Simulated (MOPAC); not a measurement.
**CH9BSi2 (SMILES B[SiH](C)[SiH3]): AM1**

We compute a structure relaxation of CH9BSi2. 

The results are computed with MOPAC 23.2.5.

17 further runs of the same task are left out: 1 that didn't finish, 16 set aside as unsound or not needed.

## Step 1: The system as given

CH9BSi2: 13 atoms, total charge 0, spin state singlet. As SMILES, `B[SiH](C)[SiH3]`. All atoms were displaced at random from a relaxed shape. The run starts from this shape.

Bond lengths: B1–Si2 1.966 Å, Si2–C3 1.883 Å, Si2–Si4 2.351 Å, B1–H5 1.181 Å, B1–H6 1.205 Å, Si2–H7 1.488 Å, C3–H8 1.073 Å, C3–H9 1.102 Å, C3–H10 1.099 Å, Si4–H11 1.472 Å, Si4–H12 1.504 Å, Si4–H13 1.496 Å. Some angles: B1–Si2–C3 117.2°, B1–Si2–Si4 99.7°, C3–Si2–Si4 109.4°, B1–Si2–H7 112.5°, C3–Si2–H7 111.0°, Si4–Si2–H7 105.8°, Si2–B1–H5 122.2°, Si2–B1–H6 122.5°, Si2–C3–H8 110.7°, Si2–C3–H9 111.5°.

## Step 2: A structure relaxation at AM1

Input file job.mop:

```
DISP BONDS GNORM=0.02 GRADIENTS CYCLES=300 AM1 AUX(PRECISION=9) THREADS=1
CH9BSi2

B      1.564954     1.104042    -0.651616
Si    -0.001732     0.548712     0.398219
C      0.275822    -0.740737     1.741488
Si    -1.316766    -0.380481    -1.315179
H      1.588432     2.116910    -1.257724
H      2.524208     0.391881    -0.809496
H     -0.776662     1.705712     0.921347
H     -0.660966    -1.081485     2.139355
H      0.869702    -0.333865     2.576339
H      0.809955    -1.610920     1.334277
H     -1.644187     0.624361    -2.340518
H     -0.622229    -1.531056    -1.989841
H     -2.593744    -0.912066    -0.746496
```

Launch:

```bash
mopac job.mop
```

job.out:

```text
MOPAC v23.2.5
AM1 CALCULATION RESULTS

 *  AM1        - The AM1 Hamiltonian to be used
 *  THREADS=1  - MULTI-THREADING NOT USED
 *  CYCLES=    - DO A MAXIMUM OF 300 STEPS
 *  GNORM      - EXIT WHEN GRADIENT NORM DROPS BELOW 0.020
 *  AUX        - OUTPUT AUXILIARY INFORMATION
 *  GRADIENTS  - ALL GRADIENTS TO BE PRINTED
 *  DISP       - PRINT DISPERSION AND HYDROGEN BOND ENERGIES
 *  BONDS      - FINAL BOND-ORDER MATRIX TO BE PRINTED
DISP BONDS GNORM=0.02 GRADIENTS CYCLES=300 AM1 AUX(PRECISION=9) THREADS=1
 CH9BSi2

   ATOM   CHEMICAL          X               Y               Z
  NUMBER   SYMBOL      (ANGSTROMS)     (ANGSTROMS)     (ANGSTROMS)

     1       B          1.56495400  *   1.10404200  *  -0.65161600  *
     2      Si         -0.00173200  *   0.54871200  *   0.39821900  *
     3       C          0.27582200  *  -0.74073700  *   1.74148800  *
     4      Si         -1.31676600  *  -0.38048100  *  -1.31517900  *
     5       H          1.58843200  *   2.11691000  *  -1.25772400  *
     6       H          2.52420800  *   0.39188100  *  -0.80949600  *
     7       H         -0.77666200  *   1.70571200  *   0.92134700  *
     8       H         -0.66096600  *  -1.08148500  *   2.13935500  *
     9       H          0.86970200  *  -0.33386500  *   2.57633900  *
    10       H          0.80995500  *  -1.61092000  *   1.33427700  *
    11       H         -1.64418700  *   0.62436100  *  -2.34051800  *
    12       H         -0.62222900  *  -1.53105600  *  -1.98984100  *
    13       H         -2.59374400  *  -0.91206600  *  -0.74649600  *

          CARTESIAN COORDINATES

    NO.       ATOM           X           Y           Z

     1         B          1.5650      1.1040     -0.6516
     2        Si         -0.0017      0.5487      0.3982
     3         C          0.2758     -0.7407      1.7415
     4        Si         -1.3168     -0.3805     -1.3152
     5         H          1.5884      2.1169     -1.2577
     6         H          2.5242      0.3919     -0.8095
     7         H         -0.7767      1.7057      0.9213
     8         H         -0.6610     -1.0815      2.1394
     9         H          0.8697     -0.3339      2.5763
    10         H          0.8100     -1.6109      1.3343
    11         H         -1.6442      0.6244     -2.3405
    12         H         -0.6222     -1.5311     -1.9898
    13         H         -2.5937     -0.9121     -0.7465

           Empirical Formula: C H9 B Si2  =    13 atoms

      MOLECULAR POINT GROUP   :   C1

      RHF CALCULATION, NO. OF DOUBLY OCCUPIED LEVELS = 12

          Geometry optimization using EF

          DIAGONAL MATRIX USED AS START HESSIAN

 CYCLE:     1 TIME:   0.008 TIME LEFT:  2.00D  GRAD.:    81.568 HEAT:  31.53176
 CYCLE:     2 TIME:   0.008 TIME LEFT:  2.00D  GRAD.:    57.253 HEAT:  28.95786
 CYCLE:     3 TIME:   0.000 TIME LEFT:  2.00D  GRAD.:    63.053 HEAT:  28.24162
 CYCLE:     4 TIME:   0.008 TIME LEFT:  2.00D  GRAD.:    61.798 HEAT:  28.00144
 CYCLE:     5 TIME:   0.000 TIME LEFT:  2.00D  GRAD.:    47.586 HEAT:  27.23300
 CYCLE:     6 TIME:   0.008 TIME LEFT:  2.00D  GRAD.:    14.343 HEAT:  26.54365
 CYCLE:     7 TIME:   0.000 TIME LEFT:  2.00D  GRAD.:    19.094 HEAT:  26.45538
 CYCLE:     8 TIME:   0.000 TIME LEFT:  2.00D  GRAD.:    11.229 HEAT:  26.29125
 CYCLE:     9 TIME:   0.008 TIME LEFT:  2.00D  GRAD.:     8.452 HEAT:  26.18161
 CYCLE:    10 TIME:   0.000 TIME LEFT:  2.00D  GRAD.:     7.251 HEAT:  26.09171
 CYCLE:    11 TIME:   0.008 TIME LEFT:  2.00D  GRAD.:     6.798 HEAT:  25.99325
 CYCLE:    12 TIME:   0.000 TIME LEFT:  2.00D  GRAD.:     6.093 HEAT:  25.92433
 CYCLE:    13 TIME:   0.008 TIME LEFT:  2.00D  GRAD.:     5.881 HEAT:  25.80600
 CYCLE:    14 TIME:   0.000 TIME LEFT:  2.00D  GRAD.:     5.704 HEAT:  25.76365
 CYCLE:    15 TIME:   0.008 TIME LEFT:  2.00D  GRAD.:     2.537 HEAT:  25.73411
 CYCLE:    16 TIME:   0.000 TIME LEFT:  2.00D  GRAD.:     2.375 HEAT:  25.71472
 CYCLE:    17 TIME:   0.008 TIME LEFT:  2.00D  GRAD.:     2.230 HEAT:  25.70372
 CYCLE:    18 TIME:   0.000 TIME LEFT:  2.00D  GRAD.:     2.221 HEAT:  25.69332
 CYCLE:    19 TIME:   0.008 TIME LEFT:  2.00D  GRAD.:     2.601 HEAT:  25.67687
 CYCLE:    20 TIME:   0.000 TIME LEFT:  2.00D  GRAD.:     2.698 HEAT:  25.66126
 CYCLE:    21 TIME:   0.008 TIME LEFT:  2.00D  GRAD.:     2.612 HEAT:  25.64484
 CYCLE:    22 TIME:   0.000 TIME LEFT:  2.00D  GRAD.:     1.936 HEAT:  25.63653
 CYCLE:    23 TIME:   0.008 TIME LEFT:  2.00D  GRAD.:     1.568 HEAT:  25.62430
 CYCLE:    24 TIME:   0.000 TIME LEFT:  2.00D  GRAD.:     1.456 HEAT:  25.61917
 CYCLE:    25 TIME:   0.008 TIME LEFT:  2.00D  GRAD.:     1.452 HEAT:  25.61114
 CYCLE:    26 TIME:   0.000 TIME LEFT:  2.00D  GRAD.:     1.361 HEAT:  25.60700
 CYCLE:    27 TIME:   0.008 TIME LEFT:  2.00D  GRAD.:     1.546 HEAT:  25.59971
 CYCLE:    28 TIME:   0.000 TIME LEFT:  2.00D  GRAD.:     1.269 HEAT:  25.59693
 CYCLE:    29 TIME:   0.008 TIME LEFT:  2.00D  GRAD.:     1.591 HEAT:  25.59206
 CYCLE:    30 TIME:   0.000 TIME LEFT:  2.00D  GRAD.:     1.106 HEAT:  25.58960
 CYCLE:    31 TIME:   0.008 TIME LEFT:  2.00D  GRAD.:     1.082 HEAT:  25.58469
 CYCLE:    32 TIME:   0.000 TIME LEFT:  2.00D  GRAD.:     0.878 HEAT:  25.58306
 CYCLE:    33 TIME:   0.008 TIME LEFT:  2.00D  GRAD.:     0.704 HEAT:  25.58107
 CYCLE:    34 TIME:   0.000 TIME LEFT:  2.00D  GRAD.:     0.502 HEAT:  25.58016
 CYCLE:    35 TIME:   0.008 TIME LEFT:  2.00D  GRAD.:     0.374 HEAT:  25.57941
 CYCLE:    36 TIME:   0.000 TIME LEFT:  2.00D  GRAD.:     0.400 HEAT:  25.57894
 CYCLE:    37 TIME:   0.008 TIME LEFT:  2.00D  GRAD.:     0.463 HEAT:  25.57835
 CYCLE:    38 TIME:   0.000 TIME LEFT:  2.00D  GRAD.:     0.634 HEAT:  25.57725
 CYCLE:    39 TIME:   0.000 TIME LEFT:  2.00D  GRAD.:     0.810 HEAT:  25.57575
 CYCLE:    40 TIME:   0.008 TIME LEFT:  2.00D  GRAD.:     0.969 HEAT:  25.57335
 CYCLE:    41 TIME:   0.000 TIME LEFT:  2.00D  GRAD.:     0.682 HEAT:  25.57208
 CYCLE:    42 TIME:   0.008 TIME LEFT:  2.00D  GRAD.:     0.592 HEAT:  25.57023
 CYCLE:    43 TIME:   0.000 TIME LEFT:  2.00D  GRAD.:     0.578 HEAT:  25.56943
 CYCLE:    44 TIME:   0.008 TIME LEFT:  2.00D  GRAD.:     0.401 HEAT:  25.56797
 CYCLE:    45 TIME:   0.000 TIME LEFT:  2.00D  GRAD.:     0.350 HEAT:  25.56771
 CYCLE:    46 TIME:   0.008 TIME LEFT:  2.00D  GRAD.:     0.304 HEAT:  25.56741
 CYCLE:    47 TIME:   0.000 TIME LEFT:  2.00D  GRAD.:     0.290 HEAT:  25.56721
 CYCLE:    48 TIME:   0.008 TIME LEFT:  2.00D  GRAD.:     0.285 HEAT:  25.56704
 CYCLE:    49 TIME:   0.000 TIME LEFT:  2.00D  GRAD.:     0.246 HEAT:  25.56693
 CYCLE:    50 TIME:   0.008 TIME LEFT:  2.00D  GRAD.:     0.215 HEAT:  25.56679
 CYCLE:    51 TIME:   0.000 TIME LEFT:  2.00D  GRAD.:     0.214 HEAT:  25.56669
 CYCLE:    52 TIME:   0.008 TIME LEFT:  2.00D  GRAD.:     0.285 HEAT:  25.56640
 CYCLE:    53 TIME:   0.000 TIME LEFT:  2.00D  GRAD.:     0.218 HEAT:  25.56631
 CYCLE:    54 TIME:   0.008 TIME LEFT:  2.00D  GRAD.:     0.231 HEAT:  25.56614
 CYCLE:    55 TIME:   0.000 TIME LEFT:  2.00D  GRAD.:     0.176 HEAT:  25.56607
 CYCLE:    56 TIME:   0.008 TIME LEFT:  2.00D  GRAD.:     0.141 HEAT:  25.56603
 CYCLE:    57 TIME:   0.000 TIME LEFT:  2.00D  GRAD.:     0.141 HEAT:  25.56592
 CYCLE:    58 TIME:   0.008 TIME LEFT:  2.00D  GRAD.:     0.163 HEAT:  25.56580
 CYCLE:    59 TIME:   0.000 TIME LEFT:  2.00D  GRAD.:     0.139 HEAT:  25.56572
 CYCLE:    60 TIME:   0.008 TIME LEFT:  2.00D  GRAD.:     0.100 HEAT:  25.56570
 CYCLE:    61 TIME:   0.000 TIME LEFT:  2.00D  GRAD.:     0.071 HEAT:  25.56569
 CYCLE:    62 TIME:   0.000 TIME LEFT:  2.00D  GRAD.:     0.061 HEAT:  25.56568
 CYCLE:    63 TIME:   0.008 TIME LEFT:  2.00D  GRAD.:     0.072 HEAT:  25.56568
 CYCLE:    64 TIME:   0.000 TIME LEFT:  2.00D  GRAD.:     0.054 HEAT:  25.56567
 CYCLE:    65 TIME:   0.008 TIME LEFT:  2.00D  GRAD.:     0.050 HEAT:  25.56568
 CYCLE:    66 TIME:   0.000 TIME LEFT:  2.00D  GRAD.:     0.039 HEAT:  25.56567
 CYCLE:    67 TIME:   0.008 TIME LEFT:  2.00D  GRAD.:     0.041 HEAT:  25.56567
 CYCLE:    68 TIME:   0.000 TIME LEFT:  2.00D  GRAD.:     0.041 HEAT:  25.56567
 CYCLE:    69 TIME:   0.008 TIME LEFT:  2.00D  GRAD.:     0.051 HEAT:  25.56568
 CYCLE:    70 TIME:   0.000 TIME LEFT:  2.00D  GRAD.:     0.048 HEAT:  25.56568
 CYCLE:    71 TIME:   0.000 TIME LEFT:  2.00D  GRAD.:     0.029 HEAT:  25.56568
 CYCLE:    72 TIME:   0.008 TIME LEFT:  2.00D  GRAD.:     0.023 HEAT:  25.56567
 CYCLE:    73 TIME:   0.000 TIME LEFT:  2.00D  GRAD.:     0.020 HEAT:  25.56565

     GRADIENT =  0.01996 IS LESS THAN CUTOFF =  0.02000

 -------------------------------------------------------------------------------
 DISP BONDS GNORM=0.02 GRADIENTS CYCLES=300 AM1 AUX(PRECISION=9) THREADS=1
 CH9BSi2

     GEOMETRY OPTIMISED USING EIGENVECTOR FOLLOWING (EF).
     SCF FIELD WAS ACHIEVED

                              AM1 CALCULATION

          FINAL HEAT OF FORMATION =         25.56565 KCAL/MOL =     106.96670 KJ/MOL

          TOTAL ENERGY            =     -11231.07333 KCAL/MOL = ELECTRONIC ENERGY + CORE-CORE REPULSION
          ENERGY OF ATOMS         =      11256.63898 KCAL/MOL
                              SUM =         25.56565 KCAL/MOL
          DISPERSION ENERGY       =          0.00000 KCAL/MOL
                              SUM =         25.56565 KCAL/MOL = FINAL HEAT OF FORMATION

          TOTAL ENERGY            =       -487.02543 EV
          ELECTRONIC ENERGY       =      -1755.03898 EV
          CORE-CORE REPULSION     =       1268.01354 EV
          COSMO AREA              =        149.67 SQUARE ANGSTROMS
          COSMO VOLUME            =        147.61 CUBIC ANGSTROMS

          GRADIENT NORM           =          0.01996          =       0.00554 PER ATOM
          IONIZATION POTENTIAL    =         10.076699 EV
          HOMO LUMO ENERGIES (EV) =        -10.077 -1.169
          NO. OF FILLED LEVELS    =         12
          MOLECULAR WEIGHT        =         88.0631         POINT GROUP:  C1

          MOLECULAR DIMENSIONS (Angstroms)

            Atom       Atom       Distance
            H    11    H     9     5.62208
            H    13    H     5     5.01741
            H    12    H     7     3.61572

          SCF CALCULATIONS        =         76

          WALL-CLOCK TIME         =      0.281 SECONDS
          COMPUTATION TIME        =      0.182 SECONDS

       FINAL  POINT  AND  DERIVATIVES

   PARAMETER     ATOM    TYPE            VALUE        GRADIENT
      1          1  B    CARTESIAN X     1.565627     -0.007341  KCAL/ANGSTROM
      2          1  B    CARTESIAN Y     1.081462      0.001407  KCAL/ANGSTROM
      3          1  B    CARTESIAN Z    -0.517587     -0.001612  KCAL/ANGSTROM
      4          2 Si    CARTESIAN X     0.040146     -0.001799  KCAL/ANGSTROM
      5          2 Si    CARTESIAN Y     0.495359      0.001266  KCAL/ANGSTROM
      6          2 Si    CARTESIAN Z     0.352255      0.000563  KCAL/ANGSTROM
      7          3  C    CARTESIAN X     0.339518      0.004101  KCAL/ANGSTROM
      8          3  C    CARTESIAN Y    -0.682141     -0.004260  KCAL/ANGSTROM
      9          3  C    CARTESIAN Z     1.712998     -0.000102  KCAL/ANGSTROM
     10          4 Si    CARTESIAN X    -1.417076     -0.000158  KCAL/ANGSTROM
     11          4 Si    CARTESIAN Y    -0.407534     -0.002099  KCAL/ANGSTROM
     12          4 Si    CARTESIAN Z    -1.387652      0.002794  KCAL/ANGSTROM
     13          5  H    CARTESIAN X     1.554863     -0.002187  KCAL/ANGSTROM
     14          5  H    CARTESIAN Y     2.054721      0.007402  KCAL/ANGSTROM
     15          5  H    CARTESIAN Z    -1.203841     -0.002020  KCAL/ANGSTROM
     16          6  H    CARTESIAN X     2.606227      0.001563  KCAL/ANGSTROM
     17          6  H    CARTESIAN Y     0.508777      0.000726  KCAL/ANGSTROM
     18          6  H    CARTESIAN Z    -0.434076      0.000033  KCAL/ANGSTROM
     19          7  H    CARTESIAN X    -0.669131     -0.000970  KCAL/ANGSTROM
     20          7  H    CARTESIAN Y     1.672622     -0.000097  KCAL/ANGSTROM
     21          7  H    CARTESIAN Z     0.880531      0.000587  KCAL/ANGSTROM
     22          8  H    CARTESIAN X    -0.609659      0.004912  KCAL/ANGSTROM
     23          8  H    CARTESIAN Y    -1.016769     -0.001663  KCAL/ANGSTROM
     24          8  H    CARTESIAN Z     2.189834      0.000020  KCAL/ANGSTROM
     25          9  H    CARTESIAN X     0.959047     -0.007118  KCAL/ANGSTROM
     26          9  H    CARTESIAN Y    -0.205385     -0.001679  KCAL/ANGSTROM
     27          9  H    CARTESIAN Z     2.508506      0.000142  KCAL/ANGSTROM
     28         10  H    CARTESIAN X     0.882976      0.010638  KCAL/ANGSTROM
     29         10  H    CARTESIAN Y    -1.591446      0.000819  KCAL/ANGSTROM
     30         10  H    CARTESIAN Z     1.369216     -0.001483  KCAL/ANGSTROM
     31         11  H    CARTESIAN X    -1.738288      0.000457  KCAL/ANGSTROM
     32         11  H    CARTESIAN Y     0.651648      0.001018  KCAL/ANGSTROM
     33         11  H    CARTESIAN Z    -2.349232      0.001327  KCAL/ANGSTROM
     34         12  H    CARTESIAN X    -0.752975     -0.003580  KCAL/ANGSTROM
     35         12  H    CARTESIAN Y    -1.513950     -0.000698  KCAL/ANGSTROM
     36         12  H    CARTESIAN Z    -2.083784     -0.000233  KCAL/ANGSTROM
     37         13  H    CARTESIAN X    -2.652188      0.001481  KCAL/ANGSTROM
     38         13  H    CARTESIAN Y    -0.894632     -0.002144  KCAL/ANGSTROM
     39         13  H    CARTESIAN Z    -0.765296     -0.000016  KCAL/ANGSTROM

   ATOM   CHEMICAL          X               Y               Z
  NUMBER   SYMBOL      (ANGSTROMS)     (ANGSTROMS)     (ANGSTROMS)

     1       B          1.56562694  *   1.08146246  *  -0.51758677  *
     2      Si          0.04014594  *   0.49535874  *   0.35225454  *
     3       C          0.33951840  *  -0.68214125  *   1.71299764  *
     4      Si         -1.41707619  *  -0.40753370  *  -1.38765208  *
     5       H          1.55486250  *   2.05472083  *  -1.20384073  *
     6       H          2.60622667  *   0.50877747  *  -0.43407551  *
     7       H         -0.66913119  *   1.67262230  *   0.88053053  *
     8       H         -0.60965937  *  -1.01676925  *   2.18983435  *
     9       H          0.95904699  *  -0.20538534  *   2.50850644  *
    10       H          0.88297560  *  -1.59144597  *   1.36921626  *
    11       H         -1.73828782  *   0.65164771  *  -2.34923156  *
    12       H         -0.75297470  *  -1.51394986  *  -2.08378441  *
    13       H         -2.65218843  *  -0.89463210  *  -0.76529588  *

                             CARTESIAN COORDINATES

   1    B        1.565626935     1.081462460    -0.517586769
   2   Si        0.040145941     0.495358737     0.352254544
   3    C        0.339518399    -0.682141254     1.712997643
   4   Si       -1.417076193    -0.407533705    -1.387652084
   5    H        1.554862500     2.054720832    -1.203840729
   6    H        2.606226669     0.508777475    -0.434075508
   7    H       -0.669131195     1.672622300     0.880530530
   8    H       -0.609659370    -1.016769249     2.189834351
   9    H        0.959046991    -0.205385336     2.508506441
  10    H        0.882975600    -1.591445972     1.369216261
  11    H       -1.738287819     0.651647708    -2.349231557
  12    H       -0.752974701    -1.513949858    -2.083784411
  13    H       -2.652188427    -0.894632097    -0.765295879

           Empirical Formula: C H9 B Si2  =    13 atoms

      MOLECULAR POINT GROUP   :   C1

                  EIGENVALUES
 -28.84815 -21.98963 -15.81560 -14.76586 -13.79588 -13.74217 -12.83534 -12.53979
 -12.21429 -11.19324 -10.82747 -10.07670  -1.16927   0.89949   1.16948   1.33025
   1.45788   1.57959   2.05457   2.23557   4.33011   4.36247   4.58215   5.11497
   5.37628

              NET ATOMIC CHARGES AND DIPOLE CONTRIBUTIONS

  ATOM NO.   TYPE          CHARGE      No. of ELECS.   s-Pop       p-Pop
    1          B           0.089318        2.9107     1.31553     1.59515
    2         Si           0.422630        3.5774     0.89177     2.68560
    3          C          -0.475195        4.4752     1.25560     3.21960
    4         Si           0.335350        3.6646     0.90266     2.76199
    5          H          -0.086924        1.0869     1.08692
    6          H          -0.087083        1.0871     1.08708
    7          H          -0.125630        1.1256     1.12563
    8          H           0.089024        0.9110     0.91098
    9          H           0.092744        0.9073     0.90726
   10          H           0.089927        0.9101     0.91007
   11          H          -0.114158        1.1142     1.11416
   12          H          -0.117116        1.1171     1.11712
   13          H          -0.112886        1.1129     1.11289
 DIPOLE           X         Y         Z       TOTAL
 POINT-CHG.    -0.277     0.056     0.021     0.284
 HYBRID         0.083    -0.338     0.317     0.471
 SUM           -0.194    -0.282     0.339     0.482

          ATOMIC ORBITAL ELECTRON POPULATIONS

     Atom    s        px        py        pz
    1  B   1.31553   0.73713   0.54466   0.31337
    2 Si   0.89177   0.93031   0.86251   0.89278
    3  C   1.25560   1.05131   1.07824   1.09005
    4 Si   0.90266   0.92689   0.90293   0.93217
    5  H   1.08692
    6  H   1.08708
    7  H   1.12563
    8  H   0.91098
    9  H   0.90726
   10  H   0.91007
   11  H   1.11416
   12  H   1.11712
   13  H   1.11289

          BONDING CONTRIBUTION OF EACH M.O.

  1.7748  1.5649  1.9900  2.0189  2.0295  2.0464  2.0260  1.9767  2.0080  1.9904
  2.0643  2.0779 -1.8654 -1.2200 -1.6989 -1.8364 -1.9161 -1.7418 -1.9162 -1.8166
 -1.9520 -1.9527 -1.8423 -2.0044 -1.8050

            (VALENCIES)   BOND ORDERS

     1  B     (2.867)     2 Si 0.961     5  H 0.929     6  H 0.929     4 Si 0.028

     2 Si     (3.931)     4 Si 0.962     1  B 0.961     3  C 0.959     7  H 0.958     5  H 0.040     6  H 0.038

     3  C     (3.905)    10  H 0.979     8  H 0.978     9  H 0.974     2 Si 0.959

     4 Si     (3.960)    11  H 0.985    13  H 0.984    12  H 0.984     2 Si 0.962     1  B 0.028     9  H 0.010

     5  H     (0.992)     1  B 0.929     2 Si 0.040     6  H 0.016

     6  H     (0.992)     1  B 0.929     2 Si 0.038     5  H 0.016

     7  H     (0.984)     2 Si 0.958

     8  H     (0.992)     3  C 0.978

     9  H     (0.991)     3  C 0.974     4 Si 0.010

    10  H     (0.992)     3  C 0.979

    11  H     (0.987)     4 Si 0.985

    12  H     (0.986)     4 Si 0.984

    13  H     (0.987)     4 Si 0.984

 *                    *
 * JOB ENDED NORMALLY *
 *                    *

 TOTAL JOB TIME:             0.29 SECONDS

 == MOPAC DONE ==
```

Wall time 0.32 s (1 thread of Arm Neoverse N1, shared host).

Steps, from the record of the run:

```csv
step,energy from the first frame kept (eV),largest force (eV/Å)
0,0.0000,1.6077
3,-0.1531,1.5236
6,-0.2201,0.4368
9,-0.2359,0.1328
12,-0.2483,0.1428
15,-0.2522,0.0477
18,-0.2539,0.0538
21,-0.2556,0.0360
24,-0.2567,0.0295
27,-0.2574,0.0252
30,-0.2579,0.0234
33,-0.2581,0.0118
36,-0.2582,0.0092
39,-0.2584,0.0267
42,-0.2586,0.0116
45,-0.2586,0.0066
48,-0.2587,0.0053
51,-0.2587,0.0066
54,-0.2587,0.0053
57,-0.2587,0.0043
60,-0.2587,0.0016
63,-0.2587,0.0012
66,-0.2587,0.0011
69,-0.2587,0.0008
72,-0.2587,0.0005
```

After the run. Bond lengths: B1–Si2 1.851 Å, Si2–C3 1.824 Å, Si2–Si4 2.443 Å, B1–H5 1.191 Å, B1–H6 1.191 Å, Si2–H7 1.472 Å, C3–H8 1.114 Å, C3–H9 1.115 Å, C3–H10 1.114 Å, Si4–H11 1.466 Å, Si4–H12 1.466 Å, Si4–H13 1.466 Å. Some angles: B1–Si2–C3 114.8°, B1–Si2–Si4 105.9°, C3–Si2–Si4 113.0°, B1–Si2–H7 108.2°, C3–Si2–H7 109.1°, Si4–Si2–H7 105.3°, Si2–B1–H5 121.5°, Si2–B1–H6 122.3°, Si2–C3–H8 111.9°, Si2–C3–H9 110.3°.

## Step 3: Summary of results

Level: AM1.

```
               quantity          value
total energy at the end   -17.89785 Eh
          dipole moment         0.48 D
            HOMO energy      -10.08 eV
            LUMO energy       -1.17 eV
          HOMO–LUMO gap        8.91 eV
      heat of formation  25.6 kcal/mol
```

At the final geometry: Bond lengths: B1–Si2 1.851 Å, Si2–C3 1.824 Å, Si2–Si4 2.443 Å, B1–H5 1.191 Å, B1–H6 1.191 Å, Si2–H7 1.472 Å, C3–H8 1.114 Å, C3–H9 1.115 Å, C3–H10 1.114 Å, Si4–H11 1.466 Å, Si4–H12 1.466 Å, Si4–H13 1.466 Å. Some angles: B1–Si2–C3 114.8°, B1–Si2–Si4 105.9°, C3–Si2–Si4 113.0°, B1–Si2–H7 108.2°, C3–Si2–H7 109.1°, Si4–Si2–H7 105.3°, Si2–B1–H5 121.5°, Si2–B1–H6 122.3°, Si2–C3–H8 111.9°, Si2–C3–H9 110.3°. The optimisation took 72 steps and changed the energy by -0.259 eV.
